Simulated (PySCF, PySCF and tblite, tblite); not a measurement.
# C7H13F3: conformers and averaged spectra, part 3 of 4

PySCF and tblite. Atoms count from 0. Earlier steps stand in the parts before.

## (11) Shieldings, conformer 5: PBE0/6-31G*

Job settings and geometry (Å):

```
{"job": {"xc": "PBE0", "basis": "6-31G*", "kind": "nmr", "pop": false}, "charge": 0, "multiplicity": 1}
C      3.092429    -0.734071     0.255774
C      2.527978     0.464816    -0.497830
C      1.012818     0.392006    -0.693252
C      0.239992     0.488862     0.621661
C     -1.264190     0.672907     0.423727
C     -1.922233    -0.548823    -0.220501
C     -3.424054    -0.381278    -0.292831
F     -3.989737    -0.243342     0.916563
F     -3.790176     0.694468    -1.007023
F     -4.022332    -1.438268    -0.869671
H      2.732140    -0.757085     1.280823
H      4.178520    -0.685158     0.280770
H      2.803563    -1.661876    -0.233581
H      3.001003     0.518035    -1.481067
H      2.779219     1.382242     0.039062
H      0.705114     1.215145    -1.342785
H      0.770744    -0.543554    -1.200947
H      0.412880    -0.405865     1.221241
H      0.615432     1.345415     1.185360
H     -1.447556     1.549782    -0.200734
H     -1.731088     0.849949     1.395282
H     -1.564941    -0.697985    -1.239986
H     -1.720279    -1.449337     0.362581
```

Log:

```text
coarse grid: 18920 points
cycle   1  E = -573.3705996074  dE =  1.151e+00  |g| = 9.560e-01  |ddm| = 4.071e+00
cycle   2  E = -573.2389270375  dE =  1.317e-01  |g| = 1.334e+00  |ddm| = 1.472e+00
cycle   3  E = -573.5443653767  dE = -3.054e-01  |g| = 7.804e-02  |ddm| = 8.422e-01
cycle   4  E = -573.5455494108  dE = -1.184e-03  |g| = 3.414e-02  |ddm| = 9.481e-02
cycle   5  E = -573.5458236570  dE = -2.742e-04  |g| = 5.194e-03  |ddm| = 3.357e-02
cycle   6  E = -573.5458297470  dE = -6.090e-06  |g| = 1.050e-03  |ddm| = 6.871e-03
final grid: 183104 points
cycle   7  E = -573.5029195620  dE = -5.158e-05  |g| = 1.199e-02  |ddm| = 3.086e-02
cycle   8  E = -573.5029053361  dE =  1.423e-05  |g| = 1.492e-02  |ddm| = 2.365e-02
cycle   9  E = -573.5029533625  dE = -4.803e-05  |g| = 9.619e-04  |ddm| = 1.237e-02
cycle  10  E = -573.5029535331  dE = -1.706e-07  |g| = 2.600e-04  |ddm| = 8.658e-04
cycle  11  E = -573.5029535456  dE = -1.242e-08  |g| = 4.722e-05  |ddm| = 2.291e-04
cycle  12  E = -573.5029535461  dE = -5.150e-10  |g| = 1.441e-05  |ddm| = 6.868e-05
converged SCF energy = -573.5029535461

GIAO shielding tensors (ppm)
atom      isotropic    diamagn.    paramagn.     s11        s22        s33       span
  0 C      181.719     246.917     -65.198    168.520    182.256    194.381     25.861
  1 C      171.214     241.484     -70.269    163.976    168.107    181.559     17.583
  2 C      165.242     245.869     -80.627    152.176    164.546    179.005     26.829
  3 C      167.483     245.692     -78.209    153.849    168.748    179.851     26.002
  4 C      170.543     245.726     -75.183    162.062    166.860    182.707     20.645
  5 C      160.933     250.935     -90.001    142.497    159.101    181.202     38.705
  6 C       67.742     247.420    -179.678     63.544     66.255     73.427      9.883
  7 F      283.288     472.114    -188.826    200.949    291.151    357.765    156.815
  8 F      282.408     473.530    -191.121    200.698    290.656    355.871    155.173
  9 F      273.474     468.539    -195.065    190.156    273.818    356.450    166.294
 10 H       31.221      30.088       1.133     26.456     31.389     35.818      9.362
 11 H       31.282      28.919       2.364     26.706     28.674     38.468     11.762
 12 H       31.737      29.973       1.763     27.785     30.216     37.210      9.425
 13 H       30.600      29.700       0.901     25.260     29.568     36.973     11.713
 14 H       30.940      30.046       0.894     26.647     30.058     36.117      9.470
 15 H       30.967      32.258      -1.291     25.480     31.916     35.505     10.026
 16 H       30.876      32.922      -2.046     25.731     32.765     34.133      8.402
 17 H       30.703      32.995      -2.292     25.388     32.303     34.418      9.030
 18 H       30.967      32.223      -1.256     25.345     31.524     36.032     10.687
 19 H       30.723      32.186      -1.463     25.731     31.664     34.774      9.043
 20 H       30.425      31.734      -1.309     24.421     31.293     35.562     11.141
 21 H       30.192      32.294      -2.102     24.969     32.474     33.133      8.164
 22 H       30.728      31.778      -1.050     26.246     31.722     34.217      7.971
```

Wall time 28 s (1 thread of Arm Neoverse V1, shared host); peak memory 0.79 GiB.

In short: HOMO -8.83 eV, LUMO 2.60 eV; dipole 2.43 D.

## (12) Shieldings, conformer 6: PBE0/6-31G*

Job settings and geometry (Å):

```
{"job": {"xc": "PBE0", "basis": "6-31G*", "kind": "nmr", "pop": false}, "charge": 0, "multiplicity": 1}
C     -3.126021    -0.089392     0.637173
C     -1.824091    -0.519889    -0.028016
C     -1.119487     0.663251    -0.688678
C      0.123348     0.270915    -1.489222
C      1.221540    -0.417892    -0.678780
C      1.752981     0.458759     0.456192
C      2.919869    -0.207497     1.150738
F      3.400321     0.539495     2.160226
F      2.591424    -1.394709     1.684715
F      3.954292    -0.435856     0.326733
H     -2.933864     0.662483     1.399795
H     -3.614034    -0.938574     1.109366
H     -3.808694     0.335430    -0.095586
H     -2.035677    -1.280160    -0.783061
H     -1.175220    -0.969623     0.725310
H     -1.820276     1.146481    -1.373739
H     -0.856525     1.400327     0.072365
H     -0.175326    -0.405392    -2.292727
H      0.537631     1.169637    -1.952064
H      2.047771    -0.659540    -1.351209
H      0.847215    -1.355023    -0.265126
H      2.101122     1.419840     0.073283
H      0.986949     0.633916     1.212390
```

Log:

```text
coarse grid: 18920 points
cycle   1  E = -573.3701053270  dE =  1.154e+00  |g| = 9.554e-01  |ddm| = 4.073e+00
cycle   2  E = -573.2392531213  dE =  1.309e-01  |g| = 1.332e+00  |ddm| = 1.470e+00
cycle   3  E = -573.5436199741  dE = -3.044e-01  |g| = 7.799e-02  |ddm| = 8.387e-01
cycle   4  E = -573.5447959469  dE = -1.176e-03  |g| = 3.427e-02  |ddm| = 9.438e-02
cycle   5  E = -573.5450722883  dE = -2.763e-04  |g| = 5.294e-03  |ddm| = 3.422e-02
cycle   6  E = -573.5450785149  dE = -6.227e-06  |g| = 1.205e-03  |ddm| = 6.859e-03
final grid: 183104 points
cycle   7  E = -573.5031851431  dE = -5.280e-05  |g| = 1.179e-02  |ddm| = 2.942e-02
cycle   8  E = -573.5031709430  dE =  1.420e-05  |g| = 1.475e-02  |ddm| = 2.345e-02
cycle   9  E = -573.5032176922  dE = -4.675e-05  |g| = 9.694e-04  |ddm| = 1.231e-02
cycle  10  E = -573.5032178684  dE = -1.762e-07  |g| = 2.665e-04  |ddm| = 8.981e-04
cycle  11  E = -573.5032178815  dE = -1.315e-08  |g| = 5.049e-05  |ddm| = 2.402e-04
cycle  12  E = -573.5032178821  dE = -5.664e-10  |g| = 1.683e-05  |ddm| = 6.990e-05
converged SCF energy = -573.5032178821

GIAO shielding tensors (ppm)
atom      isotropic    diamagn.    paramagn.     s11        s22        s33       span
  0 C      179.829     245.940     -66.111    169.751    173.738    195.997     26.246
  1 C      174.372     245.487     -71.115    162.611    178.923    181.583     18.971
  2 C      167.248     244.167     -76.919    151.604    165.618    184.522     32.918
  3 C      167.427     243.336     -75.909    160.056    168.218    174.007     13.951
  4 C      175.066     245.876     -70.810    163.226    177.627    184.346     21.120
  5 C      162.747     250.967     -88.220    145.527    160.812    181.901     36.374
  6 C       67.590     245.549    -177.959     63.192     66.126     73.453     10.261
  7 F      273.362     468.934    -195.572    189.867    273.923    356.296    166.429
  8 F      282.024     476.333    -194.309    200.753    289.889    355.429    154.676
  9 F      283.002     470.372    -187.369    200.735    291.063    357.210    156.475
 10 H       31.491      29.576       1.915     27.220     30.289     36.965      9.745
 11 H       31.139      28.870       2.269     26.490     28.665     38.261     11.771
 12 H       31.450      29.449       2.001     27.305     29.613     37.433     10.128
 13 H       31.175      31.729      -0.554     26.010     31.335     36.179     10.168
 14 H       30.648      32.306      -1.658     24.612     32.272     35.061     10.449
 15 H       30.920      31.712      -0.792     25.629     30.919     36.211     10.582
 16 H       30.887      32.212      -1.325     26.815     31.909     33.936      7.121
 17 H       30.682      31.020      -0.338     25.810     29.728     36.507     10.697
 18 H       30.830      31.011      -0.181     25.813     30.058     36.619     10.806
 19 H       30.647      31.500      -0.853     24.511     31.399     36.031     11.520
 20 H       30.476      32.416      -1.940     25.881     31.719     33.828      7.947
 21 H       30.771      30.895      -0.124     26.331     31.170     34.811      8.481
 22 H       30.199      32.835      -2.636     24.982     32.143     33.471      8.490
```

Wall time 29 s (1 thread of Arm Neoverse V1, shared host); peak memory 0.79 GiB.

Key values: HOMO -8.87 eV, LUMO 2.33 eV; dipole 2.37 D.

## (13) Shieldings, conformer 7: PBE0/6-31G*

Job settings and geometry (Å):

```
{"job": {"xc": "PBE0", "basis": "6-31G*", "kind": "nmr", "pop": false}, "charge": 0, "multiplicity": 1}
C     -2.753733     0.728689    -0.097368
C     -2.126086    -0.511210    -0.723600
C     -1.330259    -1.356724     0.272519
C     -0.164389    -0.632644     0.947408
C      0.895591    -0.158003    -0.043444
C      2.102782     0.437380     0.682227
C      3.141823     0.928334    -0.301898
F      3.608089    -0.050935    -1.092233
F      2.668229     1.881628    -1.119667
F      4.212757     1.458132     0.314072
H     -1.993986     1.443365     0.208174
H     -3.344233     0.457662     0.775309
H     -3.407522     1.220689    -0.813754
H     -1.484915    -0.215342    -1.555354
H     -2.920375    -1.138257    -1.135380
H     -2.009943    -1.709421     1.051856
H     -0.943484    -2.235473    -0.248992
H     -0.539150     0.219291     1.516141
H      0.299370    -1.321503     1.657646
H      0.474166     0.599744    -0.705149
H      1.223847    -0.999449    -0.657311
H      1.805432     1.288570     1.297816
H      2.581237    -0.307539     1.320835
```

Log:

```text
coarse grid: 18920 points
cycle   1  E = -573.3692679586  dE =  1.154e+00  |g| = 9.567e-01  |ddm| = 4.073e+00
cycle   2  E = -573.2357732725  dE =  1.335e-01  |g| = 1.337e+00  |ddm| = 1.482e+00
cycle   3  E = -573.5433835526  dE = -3.076e-01  |g| = 7.775e-02  |ddm| = 8.483e-01
cycle   4  E = -573.5445530122  dE = -1.169e-03  |g| = 3.418e-02  |ddm| = 9.412e-02
cycle   5  E = -573.5448281240  dE = -2.751e-04  |g| = 5.099e-03  |ddm| = 3.355e-02
cycle   6  E = -573.5448338293  dE = -5.705e-06  |g| = 1.192e-03  |ddm| = 6.509e-03
final grid: 183104 points
cycle   7  E = -573.5031475587  dE = -5.503e-05  |g| = 1.187e-02  |ddm| = 3.055e-02
cycle   8  E = -573.5031336438  dE =  1.391e-05  |g| = 1.474e-02  |ddm| = 2.333e-02
cycle   9  E = -573.5031807431  dE = -4.710e-05  |g| = 9.250e-04  |ddm| = 1.226e-02
cycle  10  E = -573.5031808967  dE = -1.536e-07  |g| = 2.777e-04  |ddm| = 8.542e-04
cycle  11  E = -573.5031809107  dE = -1.397e-08  |g| = 5.241e-05  |ddm| = 2.420e-04
cycle  12  E = -573.5031809113  dE = -6.251e-10  |g| = 1.561e-05  |ddm| = 7.091e-05
converged SCF energy = -573.5031809113

GIAO shielding tensors (ppm)
atom      isotropic    diamagn.    paramagn.     s11        s22        s33       span
  0 C      183.698     247.333     -63.636    171.499    184.607    194.987     23.489
  1 C      176.227     242.542     -66.315    168.146    177.554    182.981     14.834
  2 C      165.705     242.349     -76.644    158.250    166.194    172.672     14.422
  3 C      170.076     245.175     -75.099    155.612    168.503    186.112     30.499
  4 C      173.347     248.506     -75.159    158.896    177.723    183.422     24.526
  5 C      159.057     249.718     -90.661    140.827    155.280    181.064     40.236
  6 C       68.050     244.225    -176.175     64.452     66.449     73.249      8.797
  7 F      282.591     473.947    -191.355    200.671    290.742    356.361    155.690
  8 F      282.751     476.859    -194.107    201.121    290.205    356.928    155.808
  9 F      273.995     465.170    -191.175    190.721    274.325    356.939    166.218
 10 H       31.226      31.005       0.221     26.124     32.020     35.535      9.411
 11 H       31.755      30.172       1.583     27.827     29.463     37.975     10.148
 12 H       31.287      29.581       1.706     26.938     28.508     38.415     11.477
 13 H       30.690      30.770      -0.080     26.620     30.503     34.946      8.327
 14 H       30.810      30.085       0.725     25.345     29.558     37.527     12.182
 15 H       30.785      30.668       0.117     25.943     29.584     36.828     10.885
 16 H       30.703      30.672       0.031     26.101     29.864     36.144     10.043
 17 H       30.712      32.448      -1.736     26.580     31.344     34.214      7.634
 18 H       31.042      31.909      -0.867     25.396     31.438     36.291     10.895
 19 H       30.404      33.706      -3.302     23.778     32.967     34.466     10.687
 20 H       30.980      33.239      -2.259     25.171     32.720     35.049      9.879
 21 H       30.499      30.695      -0.197     26.180     31.271     34.045      7.865
 22 H       30.467      29.962       0.505     26.136     30.990     34.274      8.138
```

It took 29 s on 1 thread of Arm Neoverse V1, shared host; peak memory 0.79 GiB.

Key values: HOMO -8.86 eV, LUMO 2.32 eV; dipole 2.35 D.

## (14) Shieldings, conformer 8: PBE0/6-31G*

Job settings and geometry (Å):

```
{"job": {"xc": "PBE0", "basis": "6-31G*", "kind": "nmr", "pop": false}, "charge": 0, "multiplicity": 1}
C     -2.981899     0.955468    -0.069955
C     -2.437705    -0.244260    -0.836789
C     -1.266585    -0.929372    -0.132447
C     -0.018634    -0.052233    -0.049275
C      1.157145    -0.827120     0.543777
C      2.391928     0.039895     0.801434
C      3.046599     0.541946    -0.470362
F      3.224004    -0.423591    -1.384073
F      2.357106     1.518830    -1.078669
F      4.267007     1.053133    -0.221900
H     -2.250843     1.758492    -0.029513
H     -3.241687     0.671165     0.947644
H     -3.875859     1.338358    -0.556675
H     -2.121972     0.074949    -1.832227
H     -3.239443    -0.975552    -0.963185
H     -1.572722    -1.220160     0.875415
H     -1.016989    -1.842583    -0.678099
H      0.232564     0.301160    -1.050120
H     -0.222035     0.819759     0.574174
H      1.428073    -1.649600    -0.121377
H      0.852077    -1.259900     1.498749
H      2.134597     0.915732     1.400226
H      3.150520    -0.537531     1.334131
```

Log:

```text
coarse grid: 18920 points
cycle   1  E = -573.3711224971  dE =  1.150e+00  |g| = 9.520e-01  |ddm| = 4.069e+00
cycle   2  E = -573.2452082542  dE =  1.259e-01  |g| = 1.321e+00  |ddm| = 1.469e+00
cycle   3  E = -573.5437821364  dE = -2.986e-01  |g| = 8.212e-02  |ddm| = 8.321e-01
cycle   4  E = -573.5451250150  dE = -1.343e-03  |g| = 3.370e-02  |ddm| = 9.984e-02
cycle   5  E = -573.5453939329  dE = -2.689e-04  |g| = 4.243e-03  |ddm| = 3.315e-02
cycle   6  E = -573.5453979048  dE = -3.972e-06  |g| = 1.097e-03  |ddm| = 5.806e-03
final grid: 183104 points
cycle   7  E = -573.5027804166  dE = -4.930e-05  |g| = 1.145e-02  |ddm| = 2.678e-02
cycle   8  E = -573.5027678504  dE =  1.257e-05  |g| = 1.419e-02  |ddm| = 2.265e-02
cycle   9  E = -573.5028115935  dE = -4.374e-05  |g| = 9.973e-04  |ddm| = 1.179e-02
cycle  10  E = -573.5028117753  dE = -1.818e-07  |g| = 2.532e-04  |ddm| = 8.711e-04
cycle  11  E = -573.5028117870  dE = -1.171e-08  |g| = 4.146e-05  |ddm| = 2.158e-04
cycle  12  E = -573.5028117874  dE = -3.702e-10  |g| = 1.495e-05  |ddm| = 5.893e-05
converged SCF energy = -573.5028117874

GIAO shielding tensors (ppm)
atom      isotropic    diamagn.    paramagn.     s11        s22        s33       span
  0 C      181.736     247.100     -65.364    168.830    182.001    194.377     25.546
  1 C      171.807     241.720     -69.913    165.390    168.477    181.553     16.163
  2 C      163.075     244.776     -81.701    151.907    159.608    177.709     25.802
  3 C      167.410     247.468     -80.057    154.713    165.795    181.723     27.010
  4 C      169.640     247.053     -77.413    158.195    166.276    184.448     26.253
  5 C      160.694     248.161     -87.467    148.608    159.523    173.953     25.345
  6 C       67.959     241.196    -173.237     64.331     66.795     72.751      8.419
  7 F      285.320     474.727    -189.407    202.303    298.435    355.223    152.920
  8 F      271.355     479.450    -208.095    193.658    274.249    346.157    152.499
  9 F      268.410     464.644    -196.235    185.781    263.060    356.388    170.607
 10 H       31.144      30.426       0.718     26.135     31.679     35.618      9.484
 11 H       31.711      30.063       1.648     27.901     29.823     37.409      9.507
 12 H       31.270      29.158       2.112     26.786     28.647     38.377     11.591
 13 H       30.910      30.146       0.764     26.808     30.138     35.783      8.976
 14 H       30.656      29.710       0.946     25.213     29.611     37.144     11.931
 15 H       31.087      32.171      -1.084     26.796     31.246     35.219      8.422
 16 H       30.752      31.823      -1.071     25.463     31.604     35.188      9.725
 17 H       30.665      33.942      -3.277     24.512     32.207     35.277     10.765
 18 H       30.756      33.933      -3.177     25.034     32.686     34.547      9.514
 19 H       30.489      32.309      -1.820     26.097     30.976     34.395      8.298
 20 H       31.004      31.973      -0.969     25.439     31.473     36.102     10.663
 21 H       30.409      30.162       0.247     27.022     29.992     34.213      7.190
 22 H       30.238      27.918       2.320     25.339     29.818     35.557     10.218
```

Run time: 29 s. Hardware: 1 thread of Arm Neoverse V1, shared host; peak memory 0.79 GiB.

Key values: HOMO -8.74 eV, LUMO 2.62 eV; dipole 2.13 D.

## (15) Shieldings, conformer 9: PBE0/6-31G*

Job settings and geometry (Å):

```
{"job": {"xc": "PBE0", "basis": "6-31G*", "kind": "nmr", "pop": false}, "charge": 0, "multiplicity": 1}
C     -2.811826     1.131154    -0.328385
C     -2.480171    -0.232444    -0.923358
C     -1.311762    -0.927320    -0.223440
C      0.025863    -0.224609    -0.448131
C      1.172029    -1.005150     0.193260
C      2.553972    -0.422679    -0.113210
C      2.803343     0.914364     0.555924
F      2.123655     1.928618     0.000015
F      2.485987     0.914458     1.858984
F      4.102429     1.259972     0.485500
H     -3.696245     1.545058    -0.807283
H     -1.993072     1.831263    -0.470762
H     -3.009563     1.042769     0.737713
H     -2.248313    -0.118955    -1.984807
H     -3.360744    -0.874547    -0.845311
H     -1.515261    -0.981095     0.848331
H     -1.238536    -1.951806    -0.597701
H      0.206936    -0.130922    -1.521582
H     -0.017790     0.778617    -0.026502
H      1.155951    -2.031738    -0.178621
H      1.029758    -1.042844     1.275148
H      3.333173    -1.098109     0.246254
H      2.685435    -0.277071    -1.187134
```

Log:

```text
coarse grid: 18920 points
cycle   1  E = -573.3689837112  dE =  1.149e+00  |g| = 9.518e-01  |ddm| = 4.069e+00
cycle   2  E = -573.2431925058  dE =  1.258e-01  |g| = 1.320e+00  |ddm| = 1.469e+00
cycle   3  E = -573.5415973237  dE = -2.984e-01  |g| = 8.182e-02  |ddm| = 8.321e-01
cycle   4  E = -573.5429217339  dE = -1.324e-03  |g| = 3.397e-02  |ddm| = 9.938e-02
cycle   5  E = -573.5431953171  dE = -2.736e-04  |g| = 4.002e-03  |ddm| = 3.327e-02
cycle   6  E = -573.5431987700  dE = -3.453e-06  |g| = 1.056e-03  |ddm| = 5.215e-03
final grid: 183104 points
cycle   7  E = -573.5028420526  dE = -5.907e-05  |g| = 1.143e-02  |ddm| = 3.069e-02
cycle   8  E = -573.5028298399  dE =  1.221e-05  |g| = 1.413e-02  |ddm| = 2.283e-02
cycle   9  E = -573.5028732916  dE = -4.345e-05  |g| = 1.012e-03  |ddm| = 1.177e-02
cycle  10  E = -573.5028734794  dE = -1.878e-07  |g| = 2.655e-04  |ddm| = 8.999e-04
cycle  11  E = -573.5028734921  dE = -1.278e-08  |g| = 4.762e-05  |ddm| = 2.314e-04
cycle  12  E = -573.5028734926  dE = -5.098e-10  |g| = 1.431e-05  |ddm| = 6.672e-05
converged SCF energy = -573.5028734926

GIAO shielding tensors (ppm)
atom      isotropic    diamagn.    paramagn.     s11        s22        s33       span
  0 C      181.675     247.347     -65.672    168.771    181.864    194.389     25.618
  1 C      171.638     241.216     -69.577    165.055    168.342    181.518     16.464
  2 C      162.892     244.716     -81.824    151.316    159.403    177.957     26.641
  3 C      167.372     247.291     -79.918    144.861    175.263    181.993     37.132
  4 C      169.568     247.109     -77.542    157.160    167.090    184.453     27.292
  5 C      160.737     247.778     -87.041    148.520    159.660    174.032     25.513
  6 C       67.917     239.622    -171.705     64.237     66.820     72.695      8.458
  7 F      271.953     479.199    -207.247    194.285    274.813    346.760    152.475
  8 F      285.100     476.052    -190.952    202.057    297.874    355.369    153.313
  9 F      268.577     464.321    -195.744    185.797    263.639    356.295    170.498
 10 H       31.283      29.271       2.012     26.754     28.695     38.401     11.647
 11 H       31.117      30.524       0.593     26.032     31.736     35.583      9.551
 12 H       31.668      30.217       1.451     27.986     29.724     37.295      9.309
 13 H       30.944      29.942       1.002     26.873     30.021     35.938      9.066
 14 H       30.641      29.482       1.159     25.199     29.578     37.147     11.948
 15 H       31.011      32.101      -1.090     26.754     31.377     34.902      8.148
 16 H       30.817      31.775      -0.958     25.541     31.462     35.448      9.907
 17 H       31.376      33.460      -2.084     26.485     32.695     34.948      8.463
 18 H       30.038      34.052      -4.013     23.028     32.297     34.789     11.760
 19 H       30.958      31.902      -0.944     25.403     31.366     36.106     10.703
 20 H       30.516      32.345      -1.829     26.174     31.039     34.336      8.161
 21 H       30.241      27.666       2.575     25.302     29.835     35.585     10.282
 22 H       30.411      29.516       0.895     27.027     29.915     34.292      7.265
```

Wall time 30 s (1 thread of Arm Neoverse V1, shared host); peak memory 0.79 GiB.

Key values: HOMO -8.72 eV, LUMO 2.62 eV; dipole 2.15 D.

[end of part 3 of 4]
